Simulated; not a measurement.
# NiBr3: one candidate structure, part 2 of 2

Aim: relax NiBr3 from this start, Cu3Pd type (P4/mmm, No. 123), and see where it ends.

DFT PBE, scalar-relativistic, plane waves, PAW. The steps go on from the part before.

## (4) Relaxation repeated

Input file input.yaml:

```yaml
crystal:
  lattice:
    - [5.1873078629, 0.0, 0.0]
    - [0.0, 5.1873078629, 0.0]
    - [0.0, 0.0, 3.4270688995]
  atoms:
    - { symbol: Ni, position: [0.0, 0.0, 0.0], spin: 1.22 }
    - { symbol: Br, position: [0.0, 0.5, 0.5], spin: 0.13 }
    - { symbol: Br, position: [0.5, 0.0, 0.5], spin: 0.13 }
    - { symbol: Br, position: [0.5, 0.5, 0.0] }
basis:
  ecutwfc: 420
kpoints:
  mp_grid: { grid: [10, 10, 14] }
hamiltonian:
  xc: pbe
scf:
  occupations: { method: gaussian, width: 0.1 }
output:
  forces: true
  stress: true
  eigenvalues: true
  populations: true
magnetization:
  spin_polarized: true
relax:
  adjacent_minimum: "off"
  f_tol: 0.01
  max_steps: 80
  cell: { stress_tol: 0.05 }
```

Command:

```console
$ dft run input.yaml --threads 1 --pin off --max-ram 2560MiB --backend cpu --events-out ev --progress --plain --runs-dir out
```

The program printed, shortened:

```text
Warning: RAYON_NUM_THREADS=1 ignored (pool sized by the plan → 1); use --threads N
[...]
Pseudopotentials: kind: paw
Pseudopotential: Ni, paw, valence charge 18, recommended cutoff 420 eV (normal), Ni.paw
Pseudopotential: Br, paw, valence charge 7, recommended cutoff 420 eV (normal), Br.paw
Functional definition: PBE
[...]
Crystal: 4 atoms, lattice volume = 92.216 Å³
Basis set: ecut = 420 eV, 1827 PW (Γ), exchange–correlation on 72×72×48 points (8 copies of the dense FFT grid, shifted against one another)
Bands: 25, of which v1, the nominal top of the filled ones, is band 20 counted from 1 (19 counted from 0)
Symmetry: 16 space group operations
Space group: P4/mmm (ITA 123), of the structure as read, at distance tolerance 4.5e-5 Å
Magnetic group: BNS 123.339 (UNI 999), of the structure as read, at distance tolerance 4.5e-5 Å
k-points: 168 of 1400
[...]
Starting moments: Σ|m| = 1.48 μB on 3 of 4 sites
[...]
[... band rows left out ...]
[...]
--- Relaxed structure (3 steps of the walk, 3 accepted, 1 SCFs on fresh bases) ---
  F+E_penalty+E_count = -14186.39031277 eV   max|allowed force component| = 7.396e-31 eV/Å   (the final SCF, on the basis selected at the relaxed cell)
  cell:  # Å, volume = 92.3671 Å³
    - [5.176183231083776, -7.020864821262781e-33, 5.3071104160726525e-33]
    - [-7.241994421932474e-33, 5.176183231083776, 1.3267776040181631e-33]
    - [3.214033317349025e-33, 8.765545410951887e-34, 3.4474490560714006]
  atoms:
    - { symbol: Ni, position: [3.124494735517137e-35, -1.450302169082512e-37, -1.1662096415332888e-37] }
    - { symbol: Br, position: [-3.28946660725027e-35, 0.5, 0.5000000000000001] }
    - { symbol: Br, position: [0.5, 1.0877266268118812e-36, 0.5000000000000001] }
    - { symbol: Br, position: [0.5, 0.5, 1.0290085072374764e-37] }
--- Löwdin populations: 4 sites ---
  site symbol       q [e]    m [muB]
     0     Ni     17.3261     1.0944
     1     Br      7.2132     0.1421
     2     Br      7.2132     0.1421
     3     Br      7.0462     0.1009
  spilling = 0.005161 (of n_electrons = 39.000000)
```

It took 2.1 min on 1 thread of Intel Xeon 6975P-C (Granite Rapids), shared host; peak memory 0.84 GiB.

The steps of the relaxation:

| step | energy from step 1 (eV/cell) | largest force component (eV/Å) | pressure (GPa) | volume (Å³) |
| --- | --- | --- | --- | --- |
| 1 | 0.0000 | 0.0000 | 0.01 | 92.22 |
| 2 | -0.0003 | 0.0000 | 0.02 | 92.24 |
| 3 | -0.0004 | 0.0000 | -0.01 | 92.37 |
| 4 | -0.0004 | 0.0000 | -0.01 | 92.37 |

Step 1 is the start. Step 4 repeats the geometry before it on a plane-wave basis chosen anew for that cell, so its energy need not be comparable with the rows above.

|  | before | after | change |
| --- | --- | --- | --- |
| a (Å) | 5.187 | 5.176 | -0.2 % |
| b (Å) | 5.187 | 5.176 | -0.2 % |
| c (Å) | 3.427 | 3.447 | +0.6 % |
| volume (Å³/atom) | 23.05 | 23.09 | +0.2 % |
| shortest distance (Å) | 3.109 | 3.110 | 0.0 % |
| space group (0.01 Å) | P4/mmm | P4/mmm | same |

Forces and stress were held to the start's 16 operations: a distortion of lower symmetry was not tested.

By site:

| atom | moment in the atom's sphere (μB) | Löwdin electrons |
| --- | --- | --- |
| Ni1 | 1.11 | 17.33 |
| Br2 | 0.13 | 7.21 |
| Br3 | 0.13 | 7.21 |
| Br4 | 0.09 | 7.05 |

The Löwdin counts miss 0.20 of the 39 electrons, which the atomic orbitals do not span, so they are no charges.

## (5) Changing settings: xc lda, n_extra_bands 4, dr2_threshold 1.0e-06, ecutwfc left out

Input file input.yaml:

```yaml
crystal:
  lattice:
    - [5.1761832311, 0.0, 0.0]
    - [0.0, 5.1761832311, 0.0]
    - [0.0, 0.0, 3.4474490561]
  atoms:
    - { symbol: Ni, position: [0.0, 0.0, 0.0], spin: 1.22 }
    - { symbol: Br, position: [0.0, 0.5, 0.5], spin: 0.13 }
    - { symbol: Br, position: [0.5, 0.0, 0.5], spin: 0.13 }
    - { symbol: Br, position: [0.5, 0.5, 0.0] }
kpoints:
  mp_grid: { grid: [10, 10, 14] }
hamiltonian:
  xc: lda
scf:
  occupations: { method: gaussian, width: 0.1 }
  n_extra_bands: 4
  convergence: { dr2_threshold: 1.0e-06 }
output:
  forces: true
  eigenvalues: true
  stress: true
magnetization:
  spin_polarized: true
```

Command:

```console
$ dft run input.yaml --threads 1 --pin off --max-ram 2560MiB --backend cpu --events-out ev --progress --plain --runs-dir out
```

The program printed, shortened:

```text
Warning: the band count 24 (scf.n_extra_bands) hosts the net moment |M| = 1.4800 μB (N_el = 39) but caps the reachable moment at 2·n_bands − N_el = 9.0000 μB, below the 25 bands that the automatic rule leaves for it — a moment growing past the seed, or the majority channel's smearing [...]
Warning: scf.convergence.dr2_threshold = 1e-6 eV is looser than this run's default, which is 1e-7 eV or tighter. The error in the forces grows as the threshold's square root, so leave the key out unless less accurate forces are enough
Warning: output.stress: scf.convergence.dr2_threshold = 1e-6 eV is looser than the 4e-10 eV advised for a printed stress (1e-10 eV for each atom of the cell: 4). What an SCF threshold leaves in a stress goes as its square root, and in the free energy as the threshold itself, and one [...]
Warning: RAYON_NUM_THREADS=1 ignored (pool sized by the plan → 1); use --threads N
scf.n_extra_bands = 4 over 20 filled bands (N_el = 39.0): the run solves 24 bands
[...]
[... 3 set-up lines as earlier in the session ...]
Functional definition: SPW92
[...]
Crystal: 4 atoms, lattice volume = 92.367 Å³
[...]
SCF iter  13: F=-13851.801628 eV  HF=-13851.801628 eV  |F-HF|=5.16e-8  |Δ(HF+E_count)|=   2.84e-8  Δρ=6.38e-6 (↑1.08e-6 ↓6.38e-6)  dr2=5.41e-8  dr2_m=7.08e-9  M=1.355 μB ∫|m|=1.392 μB  ethr=1.84e-10  ⟨swp⟩=2.5  Hψ=16353  notcnv=0
[...]
SCF converged after 13 iterations
Magnetization: 1.3554 μB (20.1777 up, 18.8223 down)
Absolute magnetization: 1.3907 μB (∫|ρ↑−ρ↓|, with the PAW one-centre terms)
Spin contamination: 0.0529 ħ² per cell (⟨S²⟩ above its minimum at these occupations)
Per-site moments (μB) at R_I (Å): [(1.0632214430994456, 1.282698876876631), (0.11336956057210194, 1.282698876876631), (0.11336956057210157, 1.282698876876631), (0.0636555121487214, 1.282698876876631)]
Free energy (F): -13851.801628 eV
[...]
E sigma→0 (E₀):  -13851.784640 eV
Entropy (-TS):   -0.033976 eV (-8.494 meV/atom)
Fermi energy:    5.950693 eV
[...]
--- Forces (eV/Å), atoms counted from 1 ---
  atom   1  Ni    -0.00000000    -0.00000000     0.00000000
  atom   2  Br     0.00000000    -0.00000000     0.00000000
  atom   3  Br     0.00000000     0.00000000     0.00000000
  atom   4  Br     0.00000000    -0.00000000     0.00000000
[...]
--- Stress (GPa, compression-positive) ---
       -5.438008       0.000000       0.000000
        0.000000      -5.438008       0.000000
        0.000000       0.000000      -6.012217
  P = ⅓ Tr σ = -5.6294 GPa (-56.294 kbar)
--- Band table (eV; the first three rows and the last of 336) ---
[... band rows left out ...]
[...]
```

Run time: 28 s. Hardware: 1 thread of Intel Xeon 6975P-C (Granite Rapids), shared host; peak memory 0.78 GiB.

| run | ending | energy change | pressure (GPa) | gap (eV) | abs. moment (μB) | force (eV/Å) | cycles | time |
| --- | --- | --- | --- | --- | --- | --- | --- | --- |
| step 4 | converged | - | 0.0 | 0.00 | 1.51 | 0.00 | - | 2.1 min |
| variant | converged | not comparable | -5.6 | 0.00 | 1.39 | 0.00 | 13 | 28 s |

Total energies don't compare across a change of functional; the pressure goes from 0.0 to -5.6 GPa and the absolute moment goes from 1.51 to 1.39 μB. At this fixed cell a lower pressure means that this functional prefers a smaller volume than the reference.

## (6) Results

The summary covers parts 1 to 2. Changes of volume or cell count from the first structure of part 1.

Formation energies count from the elements, computed with the same settings in runs not shown here.

```
                          quantity                                                                      value
                              cell  a = 5.176 Å, b = 5.176 Å, c = 3.447 Å, α = 90.00°, β = 90.00°, γ = 90.00°
                       space group                                                           P4/mmm (No. 123)
                            volume                                                              23.09 Å³/atom
                   gap on the mesh                                                               none (metal)
formation energy from the elements                                                             +0.723 eV/atom
                    largest moment                                                                    1.11 μB
```

In words: The space group stayed P4/mmm, and from the first guess the volume went from 23.59 to 23.09 Å³/atom. The formation energy of +0.72 eV/atom is positive, so the elements lie lower than this structure; another structure of the compound can lie lower.
